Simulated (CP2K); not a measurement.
**BClF2 (SMILES FB(F)Cl) at PBE/TZV2P-MOLOPT-PBE-GTH (core potential)**

What is the vertical singlet–triplet gap of BClF2 at PBE/TZV2P-MOLOPT-PBE-GTH (core potential)? 

Program for the calculation: CP2K 2026.2.

1 further run of the same task is left out (set aside as unsound or not needed).

## Step 1: Starting point

The species is BClF2 (4 atoms), meant as a singlet with charge 0. SMILES: `FB(F)Cl`. Geometry: relaxed at PBE0-D4/def2-TZVP.

Bond lengths: F1–B2 1.310 Å, B2–F3 1.310 Å, B2–Cl4 1.740 Å. Angles: F1–B2–F3 119.0°, F1–B2–Cl4 120.5°, F3–B2–Cl4 120.5°.

## Step 2: The energy at PBE/TZV2P-MOLOPT-PBE-GTH (core potential)

gas.inp

```
&GLOBAL
 PROJECT_NAME gas
 RUN_TYPE ENERGY
 PRINT_LEVEL MEDIUM
&END

&FORCE_EVAL
 METHOD QUICKSTEP
 &DFT
  BASIS_SET_FILE_NAME BASIS_MOLOPT_UZH
  POTENTIAL_FILE_NAME POTENTIAL_UZH
  ! Quickstep
  &QS
   METHOD GPW
   EPS_DEFAULT 1.0E-10
  &END
  ! real-space grids
  &MGRID
   CUTOFF 400
   REL_CUTOFF 50
   NGRIDS 4
  &END
  &POISSON
   PERIODIC NONE
   POISSON_SOLVER MULTIPOLE
  &END
  &SCF
   SCF_GUESS ATOMIC
   EPS_SCF 1.0E-06
   MAX_SCF 80
   ADDED_MOS 5
   &DIAGONALIZATION
    ALGORITHM STANDARD
   &END
   &MIXING
    METHOD BROYDEN_MIXING
    ALPHA 0.3
    NBUFFER 4
   &END
  &END
  &XC
   &XC_FUNCTIONAL PBE
   &END
  &END
  &PRINT
   &MOMENTS
    PERIODIC F
    REFERENCE COM
    MAX_MOMENT 1
   &END
   &MO ON
    ENERGIES T
    OCCUPATION_NUMBERS T
    NDIGITS 6
    &EACH
     QS_SCF 0
    &END
    ADD_LAST NUMERIC
   &END
   &HIRSHFELD OFF
   &END
  &END
 &END
 &SUBSYS
  &CELL
   ABC 9.3 9.1 8.5
   PERIODIC NONE
  &END
  &COORD
   UNIT bohr
   F     -0.3282454    -2.3702835    -1.0323574
   B     -0.1268006    -0.0780457    -0.1171630
   F     -1.9116469     1.5686617    -0.6003660
   Cl     2.4715728     0.7659060     1.7115250
  &END
  &TOPOLOGY
   &CENTER_COORDINATES
   &END
  &END
  &KIND F
   BASIS_SET TZV2P-MOLOPT-PBE-GTH-q7
   POTENTIAL GTH-PBE-q7
  &END
  &KIND B
   BASIS_SET TZV2P-MOLOPT-PBE-GTH-q3
   POTENTIAL GTH-PBE-q3
  &END
  &KIND Cl
   BASIS_SET TZV2P-MOLOPT-PBE-GTH-q7
   POTENTIAL GTH-PBE-q7
  &END
 &END
&END
```

The run is started by

```sh
$ OMP_NUM_THREADS=1 cp2k.psmp -i gas.inp -o gas.out
```

Output:

```text
CP2K| version string:                                       CP2K version 2026.2
[...]
 GLOBAL| Method name                                                        CP2K
[...]
 GLOBAL| Run type                                                         ENERGY
[...]
 DFT| Spin restricted Kohn-Sham (RKS) calculation                            RKS
 DFT| Multiplicity                                                             1
[...]
 DFT| Charge                                                                   0
[...]
 FUNCTIONAL| PBE:
 QS| Method:                                                                 GPW
[...]
 QS| Density cutoff [a.u.]:                                                200.0
[...]
 QS| Relative density cutoff [a.u.]:                                        25.0
[...]
                             - Atoms:                                          4
[...]
                             - Spherical basis functions:                    116
[...]
 Number of electrons:                                                         24
[...]
     1 NoMix/Diag. 0.30E+00    0.7     1.39439542       -66.3567140390 -6.64E+01
[...]
    21 Broy./Diag. 0.30E+00    0.8     0.00000063       -66.4398809304 -2.07E-07
  *** SCF run converged in    21 steps ***
[...]
  Overlap energy of the core charge distribution:               0.00000263453927
  Self energy of the core charge distribution:               -168.46263760660554
  Core Hamiltonian energy:                                     46.10794651482571
  Hartree energy:                                              69.25744998481727
  Exchange-correlation energy:                                -13.34264245795288
  Total energy:                                               -66.43988093037618
[...]
                     Mulliken Population Analysis
 #  Atom  Element  Kind  Atomic population                           Net charge
       1     F        1          7.304654                             -0.304654
       2     B        2          2.090819                              0.909181
       3     F        1          7.304838                             -0.304838
       4     Cl       3          7.299689                             -0.299689
 # Total charge                             24.000000                 -0.000000
[...]
  Dipole moment [Debye]
    X=  0.2042450E+00 Y=  0.6607181E-01 Z=  0.1386073E+00  Total=      0.2555258
 ENERGY| Total FORCE_EVAL ( QS ) energy [hartree]            -66.439880930376177
[...]
```

Run time: 18 s. Hardware: 1 thread of Arm Neoverse V2, shared host; peak memory 0.96 GiB.

## Step 3: The triplet at the same level

molecule.inp

```
&GLOBAL
  PROJECT molecule
  RUN_TYPE ENERGY
  PRINT_LEVEL MEDIUM
&END GLOBAL

&FORCE_EVAL
  METHOD QUICKSTEP
  &DFT
    BASIS_SET_FILE_NAME BASIS_MOLOPT_UZH
    POTENTIAL_FILE_NAME POTENTIAL_UZH
    CHARGE 0
    MULTIPLICITY 3
    UKS T
    &QS
      METHOD GPW
      EPS_DEFAULT 1.0E-10
    &END QS
    ! real-space grids
    &MGRID
      CUTOFF 400
      REL_CUTOFF 50
      NGRIDS 4
    &END MGRID
    ! no periodic images
    &POISSON
      PERIODIC NONE
      POISSON_SOLVER MULTIPOLE
    &END POISSON
    ! self-consistent field
    &SCF
      SCF_GUESS ATOMIC
      EPS_SCF 1.0E-06
      MAX_SCF 40
      &OT ON
        MINIMIZER DIIS
        PRECONDITIONER FULL_SINGLE_INVERSE
      &END OT
      &OUTER_SCF
        EPS_SCF 1.0E-06
        MAX_SCF 10
      &END OUTER_SCF
    &END SCF
    ! exchange and correlation
    &XC
      &XC_FUNCTIONAL PBE
      &END XC_FUNCTIONAL
    &END XC
    &PRINT
      &MOMENTS
        PERIODIC F
        REFERENCE COM
        MAX_MOMENT 1
      &END MOMENTS
      &MO_CUBES
        NLUMO 1
        NHOMO -1
        WRITE_CUBE F
      &END MO_CUBES
      &HIRSHFELD OFF
      &END HIRSHFELD
    &END PRINT
  &END DFT
  &SUBSYS
    ! vacuum box
    &CELL
      ABC [angstrom] 9.3 9.1 8.5
      PERIODIC NONE
    &END CELL
    &COORD
      UNIT bohr
      F     -0.3282454    -2.3702835    -1.0323574
      B     -0.1268006    -0.0780457    -0.1171630
      F     -1.9116469     1.5686617    -0.6003660
      Cl     2.4715728     0.7659060     1.7115250
    &END COORD
    &TOPOLOGY
      &CENTER_COORDINATES
      &END CENTER_COORDINATES
    &END TOPOLOGY
    &KIND F
      BASIS_SET TZV2P-MOLOPT-PBE-GTH-q7
      POTENTIAL GTH-PBE-q7
    &END KIND
    &KIND B
      BASIS_SET TZV2P-MOLOPT-PBE-GTH-q3
      POTENTIAL GTH-PBE-q3
    &END KIND
    &KIND Cl
      BASIS_SET TZV2P-MOLOPT-PBE-GTH-q7
      POTENTIAL GTH-PBE-q7
    &END KIND
  &END SUBSYS
&END FORCE_EVAL
```

The run is started by

```sh
$ OMP_NUM_THREADS=1 cp2k.psmp -i molecule.inp -o molecule.out
```

Output:

```text
CP2K| version string:                                       CP2K version 2026.2
[...]
 GLOBAL| Method name                                                        CP2K
[...]
 GLOBAL| Run type                                                         ENERGY
[...]
 DFT| Spin unrestricted (spin-polarized) Kohn-Sham calculation               UKS
 DFT| Multiplicity                                                             3
[...]
 DFT| Charge                                                                   0
[...]
 FUNCTIONAL| PBE:
 QS| Method:                                                                 GPW
[...]
 QS| Density cutoff [a.u.]:                                                200.0
[...]
 QS| Relative density cutoff [a.u.]:                                        25.0
[...]
                             - Atoms:                                          4
[...]
                             - Spherical basis functions:                    116
[...]
 Number of electrons:                                                         13
[...]
     1 OT DIIS     0.80E-01    1.2     0.04983613       -65.0151248792 -6.50E+01
[...]
    40 OT DIIS     0.80E-01    1.3     0.00000100       -66.1699741934 -1.55E-09
  *** SCF run converged in    40 steps ***
[...]
  Overlap energy of the core charge distribution:               0.00000263453927
  Self energy of the core charge distribution:               -168.46263760660554
  Core Hamiltonian energy:                                     46.35596993216880
  Hartree energy:                                              69.26155726328628
  Exchange-correlation energy:                                -13.32486641677650
  Total energy:                                               -66.16997419338769
[...]
                     Mulliken Population Analysis
 #  Atom  Element  Kind  Atomic population (alpha,beta) Net charge  Spin moment
       1     F        1         3.723322     3.535829    -0.259151     0.187492
       2     B        2         1.669786     0.815629     0.514585     0.854157
       3     F        1         3.723333     3.535926    -0.259259     0.187407
       4     Cl       3         3.883559     3.112616     0.003825     0.770943
 # Total charge and spin       13.000000    11.000000    -0.000000     2.000000
[...]
  Dipole moment [Debye]
    X=  0.1797105E+01 Y=  0.5866381E+00 Z=  0.1272757E+01  Total=      2.2789560
[...]
 HOMO - LUMO gap [eV] :    0.419738
 ENERGY| Total FORCE_EVAL ( QS ) energy [hartree]            -66.169974193387688
[...]
```

It took 1.7 min on 1 thread of Arm Neoverse V2, shared host; peak memory 0.84 GiB.

## Step 4: What came out

Level: PBE/TZV2P-MOLOPT-PBE-GTH (core potential).

| quantity | value |
| --- | --- |
| singlet: total energy | -66.43988 Eh |
| singlet: dipole moment | 0.26 D |
| singlet: HOMO energy | -8.36 eV |
| singlet: LUMO energy | -1.27 eV |
| singlet: HOMO–LUMO gap | 7.09 eV |
| triplet: total energy | -66.16997 Eh |
| triplet: dipole moment | 2.28 D |
| triplet: HOMO energy (highest over α and β) | -1.44 eV |
| triplet: ⟨S²⟩ | 2.005 |
| vertical energy of the triplet above the singlet | 7.345 eV |

**Reading.** At this shape the triplet lies 7.34 eV (169 kcal/mol) above the singlet.
